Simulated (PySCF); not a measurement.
# C2H6AlClO (SMILES C[CH2][Al]([OH])[Cl]): BP86/def2-SVP

Aim: the vertical ionisation energy of C2H6AlClO at BP86/def2-SVP, from 2 runs. The job is set up through a Python script.

The results are computed with PySCF 2.14.0.

## (1) The molecule

The species is C2H6AlClO (11 atoms), meant as a singlet with charge 0. As SMILES, `C[CH2][Al]([OH])[Cl]`. The coordinates come from a PBE0-D4/def2-TZVP relaxation. This is one conformer, not always the lowest.

Bond lengths: C1–C2 1.528 Å, C2–Al3 1.941 Å, Al3–O4 1.690 Å, Al3–Cl5 2.107 Å, C1–H6 1.093 Å, C1–H7 1.093 Å, C1–H8 1.094 Å, C2–H9 1.097 Å, C2–H10 1.097 Å, O4–H11 0.956 Å. Some angles: C1–C2–Al3 116.1°, C2–Al3–O4 120.3°, C2–Al3–Cl5 121.5°, O4–Al3–Cl5 118.2°, C1–C2–H9 110.6°, C1–C2–H10 110.6°, Al3–C2–H9 107.1°, Al3–C2–H10 107.1°, C2–C1–H6 111.7°, C2–C1–H7 111.7°.

## (2) A single-point energy at BP86/def2-SVP

Input file run.py:

```python
from pyscf import gto, dft

mol = gto.Mole()
mol.atom = [
    ('C', (-0.715800, -0.198300, -1.511900)),
    ('C', (-0.078900, -0.757500, -0.240900)),
    ('Al', (0.497300, 0.549600, 1.073200)),
    ('O', (1.222600, 0.046400, 2.513800)),
    ('Cl', (0.243300, 2.616300, 0.754300)),
    ('H', (-0.030700, 0.459000, -2.052600)),
    ('H', (-1.608200, 0.392300, -1.291500)),
    ('H', (-1.013100, -0.996400, -2.198100)),
    ('H', (0.794100, -1.375300, -0.485300)),
    ('H', (-0.768200, -1.442900, 0.267700)),
    ('H', (1.523100, 0.649800, 3.191600)),
]
mol.basis = 'def2-svp'
mol.verbose = 3
mol.max_memory = 1860
mol.build()

ks = dft.RKS(mol)
ks.xc = 'bp86'
ks.grids.level = 7
ks.conv_tol = 1e-10
ks.kernel()
if not ks.converged:
    ks = ks.newton().run(ks.mo_coeff, ks.mo_occ)

energy = ks.e_tot
print('E = %.10f Eh' % energy)
```

Run with:

```
$ OMP_NUM_THREADS=1 python run.py
```

Standard output:

```text
converged SCF energy = -857.529506367307
E = -857.5295063673 Eh
```

Wall time 73 s (1 thread of Arm Neoverse V1, shared host); peak memory 0.61 GiB.

## (3) The doublet cation, same level

Input file calc.py:

```python
from pyscf import gto, dft

mol = gto.M(
    atom='''
C     -1.352666    -0.374733    -2.857077
C     -0.149099    -1.431468    -0.455235
Al     0.939761     1.038593     2.028054
O      2.310379     0.087683     4.750394
Cl     0.459770     4.944090     1.425420
H     -0.058015     0.867384    -3.878852
H     -3.039058     0.741340    -2.440581
H     -1.914482    -1.882923    -4.153807
H      1.500632    -2.598940    -0.917084
H     -1.451688    -2.726686     0.505880
H      2.878242     1.227944     6.031250
''',
    charge=1,
    max_memory=1860,
    verbose=4,
    unit='bohr',
    basis='def2-svp',
    spin=1,
)

mf = dft.UKS(mol)
mf.xc = 'bp86'
mf.conv_tol = 1e-10
mf.grids.level = 7
mf.kernel()
if not mf.converged:
    mf = mf.newton().run(mf.mo_coeff, mf.mo_occ)

etot = mf.e_tot
print('E(%s) = %.9f' % ('BP86', etot))
```

Run with:

```
$ OMP_NUM_THREADS=1 python calc.py
```

Standard output:

```text
PySCF version 2.14.0

[INPUT] num. atoms = 11
[INPUT] num. electrons = 55
[INPUT] charge = 1
[INPUT] spin (= nelec alpha-beta = 2S) = 1
[INPUT] symmetry False subgroup None
[INPUT] Mole.unit = bohr
[INPUT] Symbol           X                Y                Z      unit          X                Y                Z       unit  Magmom
[INPUT]  1 C     -0.715800021186  -0.198300163780  -1.511900038244 AA   -1.352666000000  -0.374733000000  -2.857077000000 Bohr   0.0
[INPUT]  2 C     -0.078899792971  -0.757500243761  -0.240899987613 AA   -0.149099000000  -1.431468000000  -0.455235000000 Bohr   0.0
[INPUT]  3 Al     0.497300104911   0.549599747021   1.073199959315 AA    0.939761000000   1.038593000000   2.028054000000 Bohr   0.0
[INPUT]  4 O      1.222599915388   0.046399845385   2.513800247691 AA    2.310379000000   0.087683000000   4.750394000000 Bohr   0.0
[INPUT]  5 Cl     0.243299806265   2.616299756737   0.754299779990 AA    0.459770000000   4.944090000000   1.425420000000 Bohr   0.0
[INPUT]  6 H     -0.030700215892   0.458999845917  -2.052600082931 AA   -0.058015000000   0.867384000000  -3.878852000000 Bohr   0.0
[INPUT]  7 H     -1.608200236264   0.392300233543  -1.291499846604 AA   -3.039058000000   0.741340000000  -2.440581000000 Bohr   0.0
[INPUT]  8 H     -1.013100245117  -0.996399941517  -2.198100002960 AA   -1.914482000000  -1.882923000000  -4.153807000000 Bohr   0.0
[INPUT]  9 H      0.794100256377  -1.375299820548  -0.485299953299 AA    1.500632000000  -2.598940000000  -0.917084000000 Bohr   0.0
[INPUT] 10 H     -0.768200206966  -1.442900092535   0.267700167460 AA   -1.451688000000  -2.726686000000   0.505880000000 Bohr   0.0
[INPUT] 11 H      1.523100073913   0.649799981086   3.191600053361 AA    2.878242000000   1.227944000000   6.031250000000 Bohr   0.0

nuclear repulsion = 265.325616066163
number of shells = 52
number of NR pGTOs = 186
number of NR cGTOs = 108
basis = def2-svp
ecp = {}

[... 35 lines left out ...]
WARN: HOMO -0.339247295374931 >= LUMO -0.339247295374932
[... 78 lines left out ...]
converged SCF energy = -857.168555696066  <S^2> = 0.7519041  2S+1 = 2.0019032
E(BP86) = -857.168555696
```

Wall time 3.3 min (1 thread of Arm Neoverse V1, shared host); peak memory 0.63 GiB.

## (4) What came out

Level: BP86/def2-SVP.

```
                                          quantity          value
                   singlet C2H6AlClO: total energy  -857.52951 Eh
                  singlet C2H6AlClO: dipole moment         0.75 D
                    singlet C2H6AlClO: HOMO energy       -6.81 eV
                    singlet C2H6AlClO: LUMO energy       -0.82 eV
                  singlet C2H6AlClO: HOMO–LUMO gap        5.99 eV
                      doublet cation: total energy  -857.16856 Eh
doublet cation: HOMO energy (highest over α and β)      -12.87 eV
 doublet cation: LUMO energy (lowest over α and β)      -12.74 eV
                              doublet cation: ⟨S²⟩          0.752
vertical ionisation energy (to the doublet cation)       9.822 eV
```

In words: Removing an electron at fixed nuclei costs 9.82 eV (948 kJ/mol). −ε(HOMO) before ionisation, 6.81 eV, is 3.01 eV below this ionisation energy. Mulliken charges (doublet cation) run from -0.31 on C2 to +0.80 on Al3.
